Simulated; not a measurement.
# TaVS3: a trial structure relaxed, part 2 of 2

Aim: relax TaVS3 from this start, cubic perovskite type (Pm-3m, No. 221), and see where it ends.

DFT PBE, scalar-relativistic, plane waves, PAW.

## (4) Full relaxation

Input file input.yaml:

```yaml
crystal:
  lattice:
    - [4.5163898578, 0.0, 0.0]
    - [0.0, 4.5163898578, 0.0]
    - [0.0, 0.0, 4.5163898578]
  atoms:
    - { symbol: Ta, position: [0.0, 0.0, 0.0], spin: 2.07 }
    - { symbol: V, position: [0.5, 0.5, 0.5], spin: 1.29 }
    - { symbol: S, position: [0.0, 0.5, 0.5] }
    - { symbol: S, position: [0.5, 0.0, 0.5] }
    - { symbol: S, position: [0.5, 0.5, 0.0] }
basis:
  ecutwfc: 420
kpoints:
  mp_grid: { grid: [8, 8, 8] }
hamiltonian:
  xc: pbe
scf:
  occupations: { method: gaussian, width: 0.1 }
output:
  forces: true
  stress: true
  eigenvalues: true
  populations: true
magnetization:
  spin_polarized: true
relax:
  adjacent_minimum: "off"
  f_tol: 0.01
  max_steps: 80
  cell: { stress_tol: 0.05 }
```

Run with:

```sh
> dft run input.yaml --threads 1 --pin off --max-ram 2560MiB --backend cpu --events-out ev --progress --plain --runs-dir out
```

Standard output:

```text
Warning: RAYON_NUM_THREADS=1 ignored (pool sized by the plan → 1); use --threads N
Engine: dft, x86_64-unknown-linux-gnu
Pseudopotentials: kind: paw
Pseudopotential: Ta, paw, valence charge 13, recommended cutoff 420 eV (normal), Ta.paw
Pseudopotential: V, paw, valence charge 13, recommended cutoff 420 eV (normal), V.paw
Pseudopotential: S, paw, valence charge 6, recommended cutoff 420 eV (normal), S.paw
Functional definition: PBE
  parameter kappa = 0.804
  parameter beta = 0.06672455060314922
  exchange = pbe_x(kappa = kappa, mu = beta*pi^2/3)
  correlation = pbe_c(beta = beta)
Crystal: 5 atoms, lattice volume = 92.124 Å³
Basis set: ecut = 420 eV, 1791 PW (Γ), exchange–correlation on 64×64×64 points (8 copies of the dense FFT grid, shifted against one another)
Bands: 29, of which v1, the nominal top of the filled ones, is band 22 counted from 1 (21 counted from 0)
Symmetry: 48 space group operations
Space group: Pm-3m (ITA 221), of the structure as read, at distance tolerance 4.5e-5 Å
Magnetic group: BNS 221.92 (UNI 1594), of the structure as read, at distance tolerance 4.5e-5 Å
k-points: 35 of 512
Non-local potential: Ta, projectors of the file, l = 0: 3, l = 1: 2, l = 2: 2, l = 3: 1
Non-local potential: V, projectors of the file, l = 0: 3, l = 1: 2, l = 2: 3, l = 3: 1
Non-local potential: S, projectors of the file, l = 0: 2, l = 1: 2, l = 2: 2
PAW form: soft (Blöchl's): semilocal exchange-correlation on the pseudo side does not see the compensation charge
PAW one-centre angular grid: Ta, 590 points (default); XC on 64 Gauss nodes
PAW one-centre angular grid: V, 590 points (default); XC on 64 Gauss nodes
PAW one-centre angular grid: S, 110 points (default); XC on 64 Gauss nodes
Initial density: superposition of atomic densities (chi_scale 0.1, normalization cell, long waves kept (reshape's long-wave potential 0.00 eV rms))
Starting moments: Σ|m| = 3.36 μB on 2 of 5 sites
Initial wavefunctions: pseudopotential atomic-orbital guess
Functional: x = pbe(κ = 0.804, μ = 0.2195149727645171), c = pbe(β = 0.06672455060314922)
iter 1 solved again at ethr=2.60e-3 eV; its pass at ethr=3.10e-3 eV (dr2=1.14e0 eV) is discarded
SCF iter   1: F=—  HF=-15548.449405 eV  |F-HF|=—  |Δ(HF+E_count)|=         —  Δρ=1.70e-2 (↑1.59e-2 ↓1.70e-2)  dr2=1.14e0  dr2_m=3.97e-2  M=3.111 μB ∫|m|=3.506 μB  β_m=0.30  ethr=2.60e-3  ⟨swp⟩=1.0  Hψ=11334  notcnv=0
Mixer restart at iter 1: flushing history
preconditioner: auto → Kerker (q_TF=auto, 2.412 Å⁻¹)  [metal: Δε(μ)=0.026 eV  Ē_g=6.975 eV  σ=0.100 eV  W_gap=0.14  n_scr=26 (ndim 8)  ℏωp=20.5 eV  f_vac=0.000  D(μ)=5.30/eV (n_scr^D=56)]
spin=Collinear: Kerker preconditioning applied to the charge; magnetization (m = ρ↑ − ρ↓) channel mixes plain (no charge-response kernel on spin).
SCF iter   2: F=—  HF=-15548.814314 eV  |F-HF|=—  |Δ(HF+E_count)|=   3.65e-1  Δρ=1.37e-2 (↑1.37e-2 ↓1.35e-2)  dr2=1.04e0  dr2_m=2.43e-2  M=3.133 μB ∫|m|=3.575 μB  β_m=0.56  ethr=2.60e-3  ⟨swp⟩=2.0  Hψ=2513  notcnv=0  defer=1
SCF iter   3: F=—  HF=-15549.288701 eV  |F-HF|=—  |Δ(HF+E_count)|=   4.74e-1  Δρ=6.62e-3 (↑6.62e-3 ↓5.39e-3)  dr2=1.46e-1  dr2_m=2.42e-3  M=3.238 μB ∫|m|=3.816 μB  β_m=0.62  ethr=2.37e-3  ⟨swp⟩=6.1  Hψ=15342  notcnv=0  defer=4
automatic band count: the SCF goes on with 34 bands, as 29 were too few: the levels above may hold too much charge
SCF iter   4: F=—  HF=-15549.221783 eV  |F-HF|=—  |Δ(HF+E_count)|=         —  Δρ=5.76e-3 (↑3.75e-3 ↓5.76e-3)  dr2=2.12e-2  dr2_m=1.46e-2  M=3.470 μB ∫|m|=4.139 μB  β_m=0.62  ethr=3.32e-4  ⟨swp⟩=2.0  Hψ=4918  notcnv=0  defer=229
Mixer restart at iter 4: flushing history
SCF iter   5: F=—  HF=-15549.274299 eV  |F-HF|=—  |Δ(HF+E_count)|=   5.25e-2  Δρ=3.26e-3 (↑3.21e-3 ↓3.26e-3)  dr2=2.67e-2  dr2_m=4.52e-3  M=3.527 μB ∫|m|=4.238 μB  β_m=0.81  ethr=4.82e-5  ⟨swp⟩=2.1  Hψ=4286  notcnv=0  defer=250
SCF iter   6: F=—  HF=-15549.303908 eV  |F-HF|=—  |Δ(HF+E_count)|=   2.96e-2  Δρ=2.27e-3 (↑2.27e-3 ↓1.70e-3)  dr2=1.61e-2  dr2_m=2.02e-3  M=3.581 μB ∫|m|=4.330 μB  β_m=0.90  ethr=4.82e-5  ⟨swp⟩=2.0  Hψ=4318  notcnv=0  defer=257
SCF iter   7: F=—  HF=-15549.303191 eV  |F-HF|=—  |Δ(HF+E_count)|=   7.17e-4  Δρ=5.26e-4 (↑5.26e-4 ↓4.79e-4)  dr2=9.37e-4  dr2_m=3.73e-5  M=3.603 μB ∫|m|=4.372 μB  β_m=0.87  ethr=3.67e-5  ⟨swp⟩=2.4  Hψ=3837  notcnv=0  defer=259
SCF iter   8: F=—  HF=-15549.303681 eV  |F-HF|=—  |Δ(HF+E_count)|=   4.90e-4  Δρ=1.34e-3 (↑1.34e-3 ↓2.20e-4)  dr2=2.25e-3  dr2_m=4.70e-4  M=3.614 μB ∫|m|=4.382 μB  β_m=0.87  ethr=2.13e-6  ⟨swp⟩=2.0  Hψ=4017  notcnv=0  defer=259
SCF iter   9: F=—  HF=-15549.304037 eV  |F-HF|=—  |Δ(HF+E_count)|=   3.56e-4  Δρ=1.50e-4 (↑1.50e-4 ↓5.98e-5)  dr2=7.09e-5  dr2_m=4.07e-6  M=3.611 μB ∫|m|=4.376 μB  β_m=0.93  ethr=2.13e-6  ⟨swp⟩=2.3  Hψ=3450  notcnv=0  defer=259
SCF iter  10: F=—  HF=-15549.304308 eV  |F-HF|=—  |Δ(HF+E_count)|=   2.71e-4  Δρ=9.90e-5 (↑9.90e-5 ↓4.40e-5)  dr2=5.60e-6  dr2_m=3.92e-6  M=3.614 μB ∫|m|=4.381 μB  β_m=0.97  ethr=1.61e-7  ⟨swp⟩=2.3  Hψ=3212  notcnv=0  defer=257
SCF iter  11: F=—  HF=-15549.304312 eV  |F-HF|=—  |Δ(HF+E_count)|=   3.22e-6  Δρ=5.12e-5 (↑5.12e-5 ↓1.08e-5)  dr2=2.42e-6  dr2_m=7.16e-7  M=3.615 μB ∫|m|=4.382 μB  β_m=0.98  ethr=1.27e-8  ⟨swp⟩=2.3  Hψ=3288  notcnv=0  defer=257
SCF iter  12: F=—  HF=-15549.304312 eV  |F-HF|=—  |Δ(HF+E_count)|=   1.18e-7  Δρ=5.48e-6 (↑5.48e-6 ↓4.21e-6)  dr2=8.87e-8  dr2_m=5.07e-9  M=3.615 μB ∫|m|=4.382 μB  β_m=0.99  ethr=5.50e-9  ⟨swp⟩=2.0  Hψ=3750  notcnv=0  defer=257
SCF iter  13: F=—  HF=-15549.304312 eV  |F-HF|=—  |Δ(HF+E_count)|=   2.58e-8  Δρ=3.41e-6 (↑3.41e-6 ↓1.27e-6)  dr2=3.78e-8  dr2_m=2.55e-9  M=3.615 μB ∫|m|=4.382 μB  β_m=1.00  ethr=2.02e-10  ⟨swp⟩=2.0  Hψ=3276  notcnv=0  defer=257
SCF iter  14: F=-15549.304312 eV  HF=-15549.304312 eV  |F-HF|=3.54e-8  |Δ(HF+E_count)|=   5.38e-9  Δρ=3.24e-6 (↑3.24e-6 ↓9.83e-7)  dr2=3.89e-8  dr2_m=1.49e-9  M=3.615 μB ∫|m|=4.382 μB  ethr=8.58e-11  ⟨swp⟩=6.6  Hψ=8664  notcnv=0
SCF 1 converged in 14 iterations: F = -15549.304312 eV  dr2 = 3.89e-8
relax step   1: F+E_penalty+E_count = -15549.30431168 eV  Δ(F+E_penalty+E_count) = +0.000e0 eV  max|allowed force component| = 1.359e-29 eV/Å  Δτ_max = 0.0000 Å  P = +0.329 GPa  Ω = 92.124 Å³  (14 SCF iters, dr2 threshold 1.00e-7 eV, accepted)
[... 18 lines left out ...]
relax step   2: F+E_penalty+E_count = -15549.30462377 eV  Δ(F+E_penalty+E_count) = -3.121e-4 eV  max|allowed force component| = 5.372e-29 eV/Å  Δτ_max = 0.0000 Å  P = +0.118 GPa  Ω = 92.380 Å³  energy of the carried Pulay correction = -4.406e-5 eV  (9 SCF iters, dr2 threshold 2.71e-7 eV, accepted)
[... 13 lines left out ...]
relax step   3: F+E_penalty+E_count = -15549.30465178 eV  Δ(F+E_penalty+E_count) = -2.802e-5 eV  max|allowed force component| = 1.270e-29 eV/Å  Δτ_max = 0.0000 Å  P = +0.000 GPa  Ω = 92.523 Å³  energy of the carried Pulay correction = -6.867e-5 eV  (9 SCF iters, dr2 threshold 3.47e-8 eV, accepted)
[... 12 lines left out ...]
relax step   4: F+E_penalty+E_count = -15549.30472354 eV  Δ(F+E_penalty+E_count) = -7.176e-5 eV  max|allowed force component| = 1.680e-29 eV/Å  Δτ_max = 0.0000 Å  P = +0.001 GPa  Ω = 92.523 Å³  stress off target by 5.26e-4 GPa  SCF on the basis re-selected at this cell (its energy is not comparable with the rows above)  (8 SCF iters)
basis re-selected at this cell: Δ(F+E_penalty+E_count) = -7.176e-5 eV, ΔP = +0.000 GPa vs the last step (what re-selecting the basis moved, of the pressure what is left beyond the Pulay correction that the steps carried, after the strain that the cell walked since its last selection, with what the two solves' SCF thresholds leave and, on support functions, any second-order correction that the steps lacked; it is no measure of the basis error at this ecutwfc). This SCF's stress stands 5.26e-4 GPa from its target on what of the cell is left free (relax.cell.stress_tol is 5.00e-2 GPa) and its largest allowed force component is 1.68e-29 eV/Å (relax.f_tol is 1.00e-2 eV/Å): within both
SCF converged after 8 iterations
Magnetization: 3.6528 μB (23.8264 up, 20.1736 down)
Absolute magnetization: 4.4304 μB (∫|ρ↑−ρ↓|, with the PAW one-centre terms)
Spin contamination: 0.1472 ħ² per cell (⟨S²⟩ above its minimum at these occupations)
Per-site moments (μB) at R_I (Å): [(1.9238459608474265, 1.3192433125501366), (1.2074940593826116, 0.9328458923392055), (-0.10277235987071709, 0.9328458923392055), (-0.10277235987071685, 0.9328458923392055), (-0.10277235987071683, 0.9328458923392055)]
Free energy (F): -15549.304724 eV
Harris-Foulkes:  -15549.304724 eV  (|F-HF|=7.28e-12)
Internal energy: -15549.282506 eV  (E = F + TS)
E sigma→0 (E₀):  -15549.293615 eV
Entropy (-TS):   -0.022217 eV (-4.443 meV/atom)
Fermi energy:    10.850708 eV
--- Per-component energies (eV) ---
  E_band       = -387.152516
  E_kinetic    = 1021.766601
  E_local      = -2542.001634  (includes V_loc(G=0)·N_el)
  E_nonlocal   = 54.169435
  E_hartree    = 1016.536202
  E_xc         = -638.062805
  E_vxc        = -629.036709  (∫ρ·V_xc dr)
  E_paw        = -11310.071248  (= ΣΔE_a)
  E_vpaw       = -325.123142  (= ΣTr[D̂ρ^β])
  E_aug_tail   = 0.000423  (compensation charges beyond the density's cutoff)
  E_ewald      = -3151.619480
  E_smearing   = -0.022217  (= −TS)
  E_closure    = 0.000000  (closes the sum)
  Σ components = -15549.304724   (vs F -15549.304724, Δ=0.00e0)
--- Forces (eV/Å), atoms counted from 1 ---
  atom   1  Ta     0.00000000    -0.00000000    -0.00000000
  atom   2  V     -0.00000000    -0.00000000     0.00000000
  atom   3  S      0.00000000     0.00000000    -0.00000000
  atom   4  S     -0.00000000     0.00000000     0.00000000
  atom   5  S     -0.00000000     0.00000000     0.00000000
  max |Σ_I F_I| component: 2.12e-29 eV/Å
--- Stress (GPa, compression-positive) ---
        0.000526       0.000000       0.000000
        0.000000       0.000526      -0.000000
        0.000000      -0.000000       0.000526
  P = ⅓ Tr σ = 0.0005 GPa (0.005 kbar)
--- Band table (eV; the first three rows and the last of 70) ---
  k-point 0 ↑: bands = ["-58.8609", "-54.3336", "-28.2433", "-28.2433", "-28.2433", "-25.4007", "-25.4007", "-25.4007", "-4.0717", "-1.7626", "-1.7626", "5.4824", "5.4824", "5.4824", "8.8210", "8.8210", "8.8210", "8.9738", "8.9738", "8.9738", "9.5513", "9.5513", "9.5554", "9.8747", "9.8747", "9.8747", "10.6708", "10.6708", "10.6708", "11.5869", "11.5869", "17.1733", "18.6494", "18.6494"]
[... 3 lines left out ...]
--- Relaxed structure (3 steps of the walk, 3 accepted, 1 SCFs on fresh bases) ---
  F+E_penalty+E_count = -15549.30472354 eV   max|allowed force component| = 1.680e-29 eV/Å   (the final SCF, on the basis selected at the relaxed cell)
  cell:  # Å, volume = 92.5226 Å³
    - [4.522889174977966, 1.2839532962581572e-34, -3.209883240645393e-35]
    - [3.209883240645393e-35, 4.522889174977966, 0.0]
    - [-3.209883240645393e-35, 0.0, 4.522889174977966]
  atoms:
    - { symbol: Ta, position: [-1.1216031274972883e-36, -1.415885136080537e-37, -1.6102223116578533e-37] }
    - { symbol: V, position: [0.5, 0.5, 0.5] }
    - { symbol: S, position: [4.886191841282455e-37, 0.5, 0.5] }
    - { symbol: S, position: [0.5, 6.940613403356228e-40, 0.5] }
    - { symbol: S, position: [0.5, 0.5, 3.331494437678737e-38] }
--- Löwdin populations: 5 sites ---
  site symbol       q [e]    m [muB]
     0     Ta     12.2897     2.5960
     1      V     12.4449     1.5407
     2      S      6.3290    -0.1875
     3      S      6.3290    -0.1875
     4      S      6.3290    -0.1875
  spilling = 0.006328 (of n_electrons = 44.000000)
```

Run time: 62 s. Hardware: 1 thread of Intel Xeon Platinum 8259CL at 2.50GHz (Skylake/Cascade Lake), shared host; peak memory 0.57 GiB.

Step by step:

| step | energy from step 1 (eV/cell) | largest force component (eV/Å) | pressure (GPa) | volume (Å³) |
| --- | --- | --- | --- | --- |
| 1 | 0.0000 | 0.0000 | 0.33 | 92.12 |
| 2 | -0.0003 | 0.0000 | 0.12 | 92.38 |
| 3 | -0.0003 | 0.0000 | 0.00 | 92.52 |
| 4 | -0.0004 | 0.0000 | 0.00 | 92.52 |

Step 1 is the start. Step 4 repeats the geometry before it on a plane-wave basis chosen anew for that cell, so its energy need not be comparable with the rows above.

|  | before | after | change |
| --- | --- | --- | --- |
| a (Å) | 4.516 | 4.523 | +0.1 % |
| b (Å) | 4.516 | 4.523 | +0.1 % |
| c (Å) | 4.516 | 4.523 | +0.1 % |
| volume (Å³/atom) | 18.42 | 18.50 | +0.4 % |
| shortest distance (Å) | 2.258 | 2.261 | +0.1 % |
| space group (0.01 Å) | Pm-3m | Pm-3m | same |

Forces and stress were held to the start's 48 operations: a distortion of lower symmetry was not tested.

Per atom:

```
atom  moment in the atom's sphere (μB)  Löwdin electrons
 Ta1                              1.92             12.29
  V2                              1.21             12.44
  S3                             -0.10              6.33
  S4                             -0.10              6.33
  S5                             -0.10              6.33
```

The Löwdin counts miss 0.28 of the 44 electrons, which the atomic orbitals do not span, so they are no charges.

## (5) Results

The summary covers parts 1 to 2. Changes of volume or cell count from the first structure of part 1.

Formation energies count from the elements, computed with the same settings in runs not shown here.

```
                          quantity                                                                      value
                              cell  a = 4.523 Å, b = 4.523 Å, c = 4.523 Å, α = 90.00°, β = 90.00°, γ = 90.00°
                       space group                                                            Pm-3m (No. 221)
                            volume                                                              18.50 Å³/atom
                   gap on the mesh                                                               none (metal)
formation energy from the elements                                                             +0.309 eV/atom
                    largest moment                                                                    1.92 μB
```

**Reading.** The space group stayed Pm-3m, and from the first guess the volume went from 17.58 to 18.50 Å³/atom. The formation energy of +0.31 eV/atom is positive, so the elements lie lower than this structure; another structure of the compound can lie lower. The runs treat Ta without spin-orbit coupling.
